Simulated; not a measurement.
# C4H9I: levels of theory

Aim: for C4H9I, compare levels of theory; the runs are relaxing the atoms, harmonic vibrations and single point.

Method: DFT B3LYP+D3(BJ), Gaussian basis def2-TZVP, and further levels as typed in the inputs.

### Step 1. Starting point

Bond lengths: C1–C2 1.533 Å, C2–C3 1.533 Å, C2–C4 1.533 Å, C2–I5 2.197 Å, C1–H6 1.096 Å, C1–H7 1.096 Å, C1–H8 1.096 Å, C3–H9 1.096 Å, C3–H10 1.096 Å, C3–H11 1.096 Å, C4–H12 1.096 Å, C4–H13 1.096 Å, C4–H14 1.096 Å. Angles (14 of 24 angles, heavy atoms first): C1–C2–C3 110.6°, C1–C2–C4 110.6°, C1–C2–I5 108.3°, C3–C2–C4 110.6°, C3–C2–I5 108.3°, C4–C2–I5 108.3°, C2–C1–H6 111.6°, C2–C1–H7 110.8°, C2–C1–H8 111.6°, C2–C3–H9 111.6°, C2–C3–H10 111.6°, C2–C3–H11 110.8°, C2–C4–H12 111.6°, C2–C4–H13 111.6°.

As a file:

```xyz
14

C    -0.2582    1.3627   -0.4612
C    -0.0269    0.0712    0.3307
C     1.3800   -0.4768    0.0680
C    -1.0878   -0.9759   -0.0250
I    -0.2009    0.5323    2.4718
H    -1.2528    1.7811   -0.2686
H    -0.1803    1.1786   -1.5388
H     0.4794    2.1314   -0.2033
H     2.1533    0.2517    0.3375
H     1.5710   -1.3899    0.6437
H     1.5116   -0.7213   -0.9922
H    -2.1005   -0.6086    0.1771
H    -0.9506   -1.8998    0.5486
H    -1.0371   -1.2367   -1.0883
```

### Step 2. Relaxing the atoms: C4H9I

File input.yaml:

```yaml
relax:
  f_tol: 0.001
  max_steps: 200
crystal:
  periodic: [false, false, false]
  atoms:
    - { symbol: C, position_ang: [-0.25819, 1.3627, -0.46122] }
    - { symbol: C, position_ang: [-0.02688, 0.07122, 0.33072] }
    - { symbol: C, position_ang: [1.37998, -0.47684, 0.06805] }
    - { symbol: C, position_ang: [-1.0878, -0.97592, -0.02505] }
    - { symbol: I, position_ang: [-0.2009, 0.53228, 2.47184] }
    - { symbol: H, position_ang: [-1.25283, 1.78107, -0.26863] }
    - { symbol: H, position_ang: [-0.18031, 1.17863, -1.53879] }
    - { symbol: H, position_ang: [0.47939, 2.13139, -0.20328] }
    - { symbol: H, position_ang: [2.1533, 0.25171, 0.33753] }
    - { symbol: H, position_ang: [1.57097, -1.38985, 0.64369] }
    - { symbol: H, position_ang: [1.5116, -0.72127, -0.99216] }
    - { symbol: H, position_ang: [-2.10054, -0.60858, 0.17705] }
    - { symbol: H, position_ang: [-0.95065, -1.89982, 0.54856] }
    - { symbol: H, position_ang: [-1.03714, -1.23672, -1.08831] }
basis:
  gaussian: { orbitals: def2-TZVP }
hamiltonian:
  xc: { name: B3LYP }
  dispersion: d3bj
```

On the command line:

```
$ dft run input.yaml --threads 4 --pin off --max-ram 16384MiB --backend cpu --events-out ev --progress --plain --runs-dir out
```

What it wrote, cut to the lines that bear on the results:

```text
Warning: RAYON_NUM_THREADS=4 ignored (pool sized by the plan → 4); use --threads N
[...]
Functional definition: B3LYP
[...]
1527 factors; their error is unknown
[...]
mean field -12400.79519987 eV, -455.7208180342 hartree, gradient 3.7e-5 eV, S^2 0.000000; 0 other end points of the search recorded, 0 dependent functions left out
[...]
reference -12400.79548464 eV, -455.7208284995 hartree; 29, 29 occupied and 199, 199 virtual orbitals, 1527 factors
relax step   1: F+E_penalty+E_count = -12401.43337117 eV  Δ(F+E_penalty+E_count) = +0.000e0 eV  max|allowed force component| = 1.077e0 eV/Å  Δτ_max = 0.0000 Å  (29 SCF iters, accepted)
[...]
relax step   3: F+E_penalty+E_count = -12401.45229771 eV  Δ(F+E_penalty+E_count) = +4.762e-3 eV  max|allowed force component| = 4.477e-1 eV/Å  Δτ_max = 0.0755 Å  (31 SCF iters, rejected (line search))
[...]
relax step   5: F+E_penalty+E_count = -12401.46237539 eV  Δ(F+E_penalty+E_count) = -5.315e-3 eV  max|allowed force component| = 1.456e-1 eV/Å  Δτ_max = 0.0132 Å  (32 SCF iters, accepted)
[...]
relax step   7: F+E_penalty+E_count = -12401.46553235 eV  Δ(F+E_penalty+E_count) = -5.104e-5 eV  max|allowed force component| = 2.981e-3 eV/Å  Δτ_max = 0.0026 Å  (32 SCF iters, accepted)
[...]
relax step   8: F+E_penalty+E_count = -12401.46553527 eV  Δ(F+E_penalty+E_count) = -2.925e-6 eV  max|allowed force component| = 2.322e-3 eV/Å  Δτ_max = 0.0002 Å  (32 SCF iters, accepted)
[...]
reference -12400.82446800 eV, -455.7218936181 hartree; 29, 29 occupied and 199, 199 virtual orbitals, 1527 factors
Total energy: -12401.46581932 eV, -455.7454628447 hartree
Atom 0 at    -0.258214     1.362223    -0.458019 Å, force    -0.000014    -0.000001     0.000288 eV/Å
Atom 1 at    -0.024041     0.063706     0.295733 Å, force     0.000091    -0.000291    -0.000306 eV/Å
Atom 2 at     1.378615    -0.475855     0.070775 Å, force    -0.000100     0.000110     0.000219 eV/Å
Atom 3 at    -1.087126    -0.974520    -0.022246 Å, force     0.000027     0.000137     0.000226 eV/Å
Atom 4 at    -0.200913     0.532311     2.472077 Å, force    -0.000004     0.000014    -0.000021 eV/Å
Atom 5 at    -1.250291     1.766856    -0.262135 Å, force     0.000010     0.000043    -0.000051 eV/Å
Atom 6 at    -0.177255     1.162301    -1.532208 Å, force     0.000006    -0.000009    -0.000073 eV/Å
Atom 7 at     0.482097     2.117211    -0.196775 Å, force    -0.000020     0.000041    -0.000057 eV/Å
Atom 8 at     2.138516     0.257197     0.338186 Å, force    -0.000038    -0.000012    -0.000011 eV/Å
Atom 9 at     1.556123    -1.384458     0.644573 Å, force    -0.000009     0.000003    -0.000029 eV/Å
Atom 10 at     1.494659    -0.715371    -0.992042 Å, force    -0.000002    -0.000018    -0.000074 eV/Å
Atom 11 at    -2.089134    -0.597792     0.178695 Å, force     0.000038    -0.000001    -0.000008 eV/Å
Atom 12 at    -0.939168    -1.889098     0.550440 Å, force     0.000003    -0.000001    -0.000032 eV/Å
Atom 13 at    -1.023866    -1.224713    -1.087054 Å, force     0.000013    -0.000017    -0.000071 eV/Å
Dipole moment:     0.040013    -0.106013    -0.492321 e Å
```

Run time: 1.9 min. Hardware: 4 threads of AMD EPYC (Zen 3), shared host; peak memory 0.73 GiB.

Relaxation path:

| step | E - E(step 1) (eV) | largest force component (eV/Å) |
| --- | --- | --- |
| 1 | 0.0000 | 1.0767 |
| 2 | -0.0237 | 0.2913 |
| 3 | -0.0189 | 0.4477 |
| 4 | -0.0204 | 0.2944 |
| 5 | -0.0290 | 0.1456 |
| 6 | -0.0321 | 0.0255 |
| 7 | -0.0322 | 0.0030 |
| 8 | -0.0322 | 0.0023 |
| 9 | -0.0322 | 0.0003 |

Step 1 is the start. Steps 3, 4 were tried and not accepted.

Before: Bond lengths: C1–C2 1.533 Å, C2–C3 1.533 Å, C2–C4 1.533 Å, C2–I5 2.197 Å, C1–H6 1.096 Å, C1–H7 1.096 Å, C1–H8 1.096 Å, C3–H9 1.096 Å, C3–H10 1.096 Å, C3–H11 1.096 Å, C4–H12 1.096 Å, C4–H13 1.096 Å, C4–H14 1.096 Å. Angles (14 of 24 angles, heavy atoms first): C1–C2–C3 110.6°, C1–C2–C4 110.6°, C1–C2–I5 108.3°, C3–C2–C4 110.6°, C3–C2–I5 108.3°, C4–C2–I5 108.3°, C2–C1–H6 111.6°, C2–C1–H7 110.8°, C2–C1–H8 111.6°, C2–C3–H9 111.6°, C2–C3–H10 111.6°, C2–C3–H11 110.8°, C2–C4–H12 111.6°, C2–C4–H13 111.6°.

After: Bond lengths: C1–C2 1.520 Å, C2–C3 1.520 Å, C2–C4 1.520 Å, C2–I5 2.233 Å, C1–H6 1.089 Å, C1–H7 1.096 Å, C1–H8 1.089 Å, C3–H9 1.089 Å, C3–H10 1.089 Å, C3–H11 1.096 Å, C4–H12 1.089 Å, C4–H13 1.089 Å, C4–H14 1.096 Å. Angles (14 of 24 angles, heavy atoms first): C1–C2–C3 111.9°, C1–C2–C4 111.9°, C1–C2–I5 107.0°, C3–C2–C4 111.9°, C3–C2–I5 107.0°, C4–C2–I5 107.0°, C2–C1–H6 111.6°, C2–C1–H7 108.6°, C2–C1–H8 111.6°, C2–C3–H9 111.6°, C2–C3–H10 111.6°, C2–C3–H11 108.6°, C2–C4–H12 111.6°, C2–C4–H13 111.6°.

### Step 3. Harmonic vibrations

It takes the final geometry of step 2.

File input.yaml:

```yaml
crystal:
  periodic: [false, false, false]
  atoms:
    - { symbol: C, position_ang: [-0.25821406, 1.36222338, -0.45801853] }
    - { symbol: C, position_ang: [-0.02404113, 0.06370607, 0.29573302] }
    - { symbol: C, position_ang: [1.3786152, -0.47585454, 0.07077461] }
    - { symbol: C, position_ang: [-1.0871259, -0.97452039, -0.02224626] }
    - { symbol: I, position_ang: [-0.20091328, 0.53231087, 2.47207747] }
    - { symbol: H, position_ang: [-1.25029113, 1.76685637, -0.26213476] }
    - { symbol: H, position_ang: [-0.17725542, 1.16230132, -1.53220811] }
    - { symbol: H, position_ang: [0.48209664, 2.11721128, -0.19677497] }
    - { symbol: H, position_ang: [2.13851593, 0.2571973, 0.33818552] }
    - { symbol: H, position_ang: [1.55612254, -1.38445787, 0.64457334] }
    - { symbol: H, position_ang: [1.49465897, -0.71537063, -0.99204209] }
    - { symbol: H, position_ang: [-2.08913448, -0.59779221, 0.17869492] }
    - { symbol: H, position_ang: [-0.93916796, -1.88909823, 0.55043981] }
    - { symbol: H, position_ang: [-1.02386592, -1.22471274, -1.08705397] }
basis:
  gaussian: { orbitals: def2-TZVP }
hamiltonian:
  xc: { name: B3LYP }
  dispersion: d3bj
phonons: {}
```

On the command line:

```
$ dft run input.yaml --threads 4 --pin off --max-ram 16384MiB --backend cpu --events-out ev --progress --plain --runs-dir out
```

What it wrote, cut to the lines that bear on the results:

```text
Warning: RAYON_NUM_THREADS=4 ignored (pool sized by the plan → 4); use --threads N
[...]
[... 1 set-up line as earlier in the session ...]
[...]
1527 factors; their error is unknown
[...]
mean field -12400.82418436 eV, -455.7218831948 hartree, gradient 3.3e-5 eV, S^2 0.000000; 0 other end points of the search recorded, 0 dependent functions left out
[...]
reference -12400.82446800 eV, -455.7218936182 hartree; 29, 29 occupied and 199, 199 virtual orbitals, 1527 factors
[...]
1527 factors; their error is unknown
mean field -12400.82396728 eV, -455.7218752173 hartree, gradient 2.9e-6 eV, S^2 0.000000; 0 other end points of the search recorded, 0 dependent functions left out
[...]
reference -12400.82425094 eV, -455.7218856414 hartree; 29, 29 occupied and 199, 199 virtual orbitals, 1527 factors
[...]
1527 factors; their error is unknown
[...]
reference -12400.82440255 eV, -455.7218912132 hartree; 29, 29 occupied and 199, 199 virtual orbitals, 1527 factors
[...]
1527 factors; their error is unknown
mean field -12400.82419970 eV, -455.7218837583 hartree, gradient 2.9e-6 eV, S^2 0.000000; 0 other end points of the search recorded, 0 dependent functions left out
[...]
reference -12400.82448333 eV, -455.7218941818 hartree; 29, 29 occupied and 199, 199 virtual orbitals, 1527 factors
[...]
1527 factors; their error is unknown
mean field -12400.82411463 eV, -455.7218806322 hartree, gradient 2.9e-6 eV, S^2 0.000000; 0 other end points of the search recorded, 0 dependent functions left out
[...]
reference -12400.82439826 eV, -455.7218910555 hartree; 29, 29 occupied and 199, 199 virtual orbitals, 1527 factors
[...]
1527 factors; their error is unknown
mean field -12400.82413954 eV, -455.7218815475 hartree, gradient 2.9e-6 eV, S^2 0.000000; 0 other end points of the search recorded, 0 dependent functions left out
[...]
reference -12400.82442318 eV, -455.7218919711 hartree; 29, 29 occupied and 199, 199 virtual orbitals, 1527 factors
```

### Step 4. The output, continued

The log, continued, cut to the lines that bear on the results:

```text
[...]
1527 factors; their error is unknown
[...]
mean field -12400.82419360 eV, -455.7218835343 hartree, gradient 2.9e-6 eV, S^2 0.000000; 0 other end points of the search recorded, 0 dependent functions left out
[...]
reference -12400.82447723 eV, -455.7218939573 hartree; 29, 29 occupied and 199, 199 virtual orbitals, 1527 factors
[...]
1527 factors; their error is unknown
mean field -12400.82413375 eV, -455.7218813350 hartree, gradient 2.9e-6 eV, S^2 0.000000; 0 other end points of the search recorded, 0 dependent functions left out
[...]
reference -12400.82441738 eV, -455.7218917581 hartree; 29, 29 occupied and 199, 199 virtual orbitals, 1527 factors
[...]
1527 factors; their error is unknown
mean field -12400.82419745 eV, -455.7218836757 hartree, gradient 2.9e-6 eV, S^2 0.000000; 0 other end points of the search recorded, 0 dependent functions left out
[...]
Atom 7 at     0.482097     2.117211    -0.196775 Å, force    -0.000020     0.000039    -0.000054 eV/Å
Atom 8 at     2.138516     0.257197     0.338186 Å, force    -0.000035    -0.000013    -0.000010 eV/Å
Atom 9 at     1.556123    -1.384458     0.644573 Å, force    -0.000004     0.000000    -0.000030 eV/Å
Atom 10 at     1.494659    -0.715371    -0.992042 Å, force    -0.000001    -0.000019    -0.000073 eV/Å
Atom 11 at    -2.089134    -0.597792     0.178695 Å, force     0.000038     0.000002    -0.000008 eV/Å
Atom 12 at    -0.939168    -1.889098     0.550440 Å, force     0.000006     0.000002    -0.000030 eV/Å
Atom 13 at    -1.023866    -1.224713    -1.087054 Å, force     0.000013    -0.000016    -0.000073 eV/Å
Dipole moment:     0.040013    -0.106013    -0.492321 e Å
Vibrations: 249.36 249.88 249.93 255.68 298.65 298.97 389.44 389.74 490.64 803.98 940.98 941.05 980.28 1049.94 1050.16 1165.81 1255.75 1255.77 1407.41 1407.69 1433.30 1469.06 1485.14 1485.24 1495.23 1495.28 1514.54 3012.31 3012.33 3021.70 3090.64 3090.66 3095.78 3122.60 3126.51 3126.53 [...]
```

Wall time 7.1 min (4 threads of AMD EPYC (Zen 3), shared host); peak memory 0.72 GiB.

Harmonic frequencies from the force constants, with rigid motions projected out (i: imaginary):

```csv
mode,cm⁻¹
1,249
2,250
3,250
4,256
5,299
6,299
7,390
8,390
9,491
10,804
11,941
12,941
13,980
14,1050
15,1050
16,1166
17,1256
18,1256
19,1408
20,1408
21,1434
22,1469
23,1485
24,1485
25,1495
26,1495
27,1515
28,3013
29,3013
30,3022
31,3091
32,3091
33,3096
34,3123
35,3127
36,3127
```

### Step 5. Single point: Hartree-Fock, Gaussian basis def2-TZVP

It takes the final geometry of step 2.

input.yaml, as its differences from that of step 3:

```diff
@@ -20,4 +20,2 @@
 hamiltonian:
-  xc: { name: B3LYP }
-  dispersion: d3bj
-phonons: {}
+  xc: hf
```

On the command line:

```
$ dft run input.yaml --threads 4 --pin off --max-ram 16384MiB --backend cpu --events-out ev --progress --plain --runs-dir out
```

What it wrote:

```text
Warning: RAYON_NUM_THREADS=4 ignored (pool sized by the plan → 4); use --threads N
Engine: dft, x86_64-unknown-linux-gnu
Functional definition: HF
  exchange = exact_x
  correlation = 0
1808 factors; their error is unknown
mean field evaluation 1: about -12333.7820 eV, gradient 3.6e1 eV
mean field evaluation 2: about -12336.9451 eV, gradient 1.4e1 eV
mean field evaluation 4: about -12337.4614 eV, gradient 2.1e0 eV
mean field evaluation 8: about -12337.4702 eV, gradient 9.2e-2 eV
mean field evaluation 16: about -12334.8980 eV, gradient 3.6e1 eV
mean field -12338.56772256 eV, -453.4340004224 hartree, gradient 9.9e-6 eV, S^2 0.000000; 0 other end points of the search recorded, 0 dependent functions left out
reference -12338.56772256 eV, -453.4340004224 hartree; 29, 29 occupied and 199, 199 virtual orbitals, 1808 factors
Total energy: -12338.56772256 eV, -453.4340004224 hartree
```

Run time: 6.1 s. Hardware: 4 threads of AMD EPYC (Zen 3), shared host; peak memory 0.73 GiB.

### Step 6. Single point: LDA, Gaussian basis def2-TZVP

It takes the final geometry of step 2.

input.yaml, as its differences from that of step 5:

```diff
@@ -20,2 +20,2 @@
 hamiltonian:
-  xc: hf
+  xc: lda
```

On the command line:

```
$ dft run input.yaml --threads 4 --pin off --max-ram 16384MiB --backend cpu --events-out ev --progress --plain --runs-dir out
```

What it wrote:

```text
Warning: RAYON_NUM_THREADS=4 ignored (pool sized by the plan → 4); use --threads N
[... 1 set-up line as earlier in the session ...]
Functional definition: SPW92
  exchange = slater_x
  correlation = pw_c
1483 factors; their error is unknown
mean field evaluation 1: about -12321.8371 eV, gradient 9.9e1 eV
mean field evaluation 2: about -12243.2257 eV, gradient 2.0e2 eV
mean field evaluation 4: about -12344.1770 eV, gradient 2.7e1 eV
mean field evaluation 8: about -12345.6938 eV, gradient 2.3e-1 eV
mean field evaluation 16: about -12345.6436 eV, gradient 3.1e-4 eV
mean field -12345.64360793 eV, -453.6940344136 hartree, gradient 2.0e-5 eV, S^2 0.000000; 0 other end points of the search recorded, 0 dependent functions left out
reference -12345.64364824 eV, -453.6940358951 hartree; 29, 29 occupied and 199, 199 virtual orbitals, 1483 factors
Total energy: -12345.64364824 eV, -453.6940358951 hartree
```

It took 3.5 s on 4 threads of AMD EPYC (Zen 3), shared host; peak memory 0.3 GiB.

### Step 7. Single point: PBE, Gaussian basis def2-TZVP

It takes the final geometry of step 2.

input.yaml, as its differences from that of step 6:

```diff
@@ -20,2 +20,2 @@
 hamiltonian:
-  xc: lda
+  xc: pbe
```

On the command line:

```
$ dft run input.yaml --threads 4 --pin off --max-ram 16384MiB --backend cpu --events-out ev --progress --plain --runs-dir out
```

What it wrote:

```text
Warning: RAYON_NUM_THREADS=4 ignored (pool sized by the plan → 4); use --threads N
[... 1 set-up line as earlier in the session ...]
Functional definition: PBE
  parameter kappa = 0.804
  parameter beta = 0.06672455060314922
  exchange = pbe_x(kappa = kappa, mu = beta*pi^2/3)
  correlation = pbe_c(beta = beta)
1483 factors; their error is unknown
mean field evaluation 1: about -12369.6093 eV, gradient 9.4e1 eV
mean field evaluation 2: about -12300.0045 eV, gradient 1.8e2 eV
mean field evaluation 4: about -12390.2779 eV, gradient 2.4e1 eV
mean field evaluation 8: about -12391.4826 eV, gradient 2.3e-1 eV
mean field evaluation 16: about -12391.4300 eV, gradient 7.0e-4 eV
mean field -12391.43003058 eV, -455.3766544110 hartree, gradient 1.2e-5 eV, S^2 0.000000; 0 other end points of the search recorded, 0 dependent functions left out
reference -12391.43007418 eV, -455.3766560133 hartree; 29, 29 occupied and 199, 199 virtual orbitals, 1483 factors
Total energy: -12391.43007418 eV, -455.3766560133 hartree
```

It took 5.8 s on 4 threads of AMD EPYC (Zen 3), shared host; peak memory 0.31 GiB.

### Step 8. Single point: r2SCAN, Gaussian basis def2-TZVP

It takes the final geometry of step 2.

input.yaml, as its differences from that of step 7:

```diff
@@ -20,2 +20,2 @@
 hamiltonian:
-  xc: pbe
+  xc: r2scan
```

On the command line:

```
$ dft run input.yaml --threads 4 --pin off --max-ram 16384MiB --backend cpu --events-out ev --progress --plain --runs-dir out
```

What it wrote:

```text
Warning: RAYON_NUM_THREADS=4 ignored (pool sized by the plan → 4); use --threads N
[... 1 set-up line as earlier in the session ...]
Functional definition: r2SCAN
  parameter k0 = 0.174
  parameter k1 = 0.065
  parameter a1 = 4.9479
  exchange = r2scan_x(k0 = k0, k1 = k1, a1 = a1)
  correlation = r2scan_c
1483 factors; their error is unknown
mean field evaluation 1: about -12380.8399 eV, gradient 8.5e1 eV
mean field evaluation 2: about -12347.0260 eV, gradient 1.4e2 eV
mean field evaluation 4: about -12398.1308 eV, gradient 1.3e1 eV
mean field evaluation 8: about -12398.5028 eV, gradient 2.5e-1 eV
mean field evaluation 16: about -12398.4487 eV, gradient 1.2e-3 eV
mean field -12398.44871394 eV, -455.6345862668 hartree, gradient 3.2e-5 eV, S^2 0.000000; 0 other end points of the search recorded, 0 dependent functions left out
reference -12398.44872623 eV, -455.6345867184 hartree; 29, 29 occupied and 199, 199 virtual orbitals, 1483 factors
Total energy: -12398.44872623 eV, -455.6345867184 hartree
```

Run time: 9.3 s. Hardware: 4 threads of AMD EPYC (Zen 3), shared host; peak memory 0.34 GiB.

### Step 9. Single point: B3LYP, Gaussian basis def2-TZVP

It takes the final geometry of step 2.

input.yaml, as its differences from that of step 8:

```diff
@@ -20,2 +20,2 @@
 hamiltonian:
-  xc: r2scan
+  xc: { name: B3LYP }
```

On the command line:

```
$ dft run input.yaml --threads 4 --pin off --max-ram 16384MiB --backend cpu --events-out ev --progress --plain --runs-dir out
```

What it wrote:

```text
Warning: RAYON_NUM_THREADS=4 ignored (pool sized by the plan → 4); use --threads N
[... 2 set-up lines as earlier in the session ...]
  parameter a0 = 0.2
  parameter ax = 0.72
  parameter ac = 0.81
  exchange = (1 - a0 - ax)*slater_x + ax*b88_x + a0*exact_x
  correlation = (1 - ac)*vwn_rpa_c + ac*lyp_c
1527 factors; their error is unknown
mean field evaluation 1: about -12385.3864 eV, gradient 8.0e1 eV
mean field evaluation 2: about -12362.9700 eV, gradient 1.2e2 eV
mean field evaluation 4: about -12400.4698 eV, gradient 9.4e0 eV
mean field evaluation 8: about -12400.6431 eV, gradient 7.3e-2 eV
mean field evaluation 16: about -12400.8242 eV, gradient 3.0e-4 eV
mean field -12400.82419215 eV, -455.7218834809 hartree, gradient 3.3e-5 eV, S^2 0.000000; 0 other end points of the search recorded, 0 dependent functions left out
reference -12400.82447578 eV, -455.7218939042 hartree; 29, 29 occupied and 199, 199 virtual orbitals, 1527 factors
Total energy: -12400.82447578 eV, -455.7218939042 hartree
```

It took 7 s on 4 threads of AMD EPYC (Zen 3), shared host; peak memory 0.48 GiB.

### Step 10. Single point: B3LYP+D3(BJ), Gaussian basis def2-TZVP

It takes the final geometry of step 2.

input.yaml, as its differences from that of step 9:

```diff
@@ -21 +21,2 @@
   xc: { name: B3LYP }
+  dispersion: d3bj
```

On the command line:

```
$ dft run input.yaml --threads 4 --pin off --max-ram 16384MiB --backend cpu --events-out ev --progress --plain --runs-dir out
```

What it wrote, cut to the lines that bear on the results:

```text
Warning: RAYON_NUM_THREADS=4 ignored (pool sized by the plan → 4); use --threads N
[... 7 set-up lines as earlier in the session ...]
1527 factors; their error is unknown
mean field evaluation 1: about -12385.3864 eV, gradient 8.0e1 eV
mean field evaluation 2: about -12362.9700 eV, gradient 1.2e2 eV
mean field evaluation 4: about -12400.4698 eV, gradient 9.4e0 eV
mean field evaluation 8: about -12400.6431 eV, gradient 7.3e-2 eV
mean field evaluation 16: about -12400.8242 eV, gradient 3.0e-4 eV
mean field -12400.82419215 eV, -455.7218834809 hartree, gradient 3.3e-5 eV, S^2 0.000000; 0 other end points of the search recorded, 0 dependent functions left out
reference -12400.82447578 eV, -455.7218939042 hartree; 29, 29 occupied and 199, 199 virtual orbitals, 1527 factors
Total energy: -12401.46582711 eV, -455.7454631307 hartree
```

Run time: 6.4 s. Hardware: 4 threads of AMD EPYC (Zen 3), shared host; peak memory 0.48 GiB.

(Part 1 of 2 ends here.)
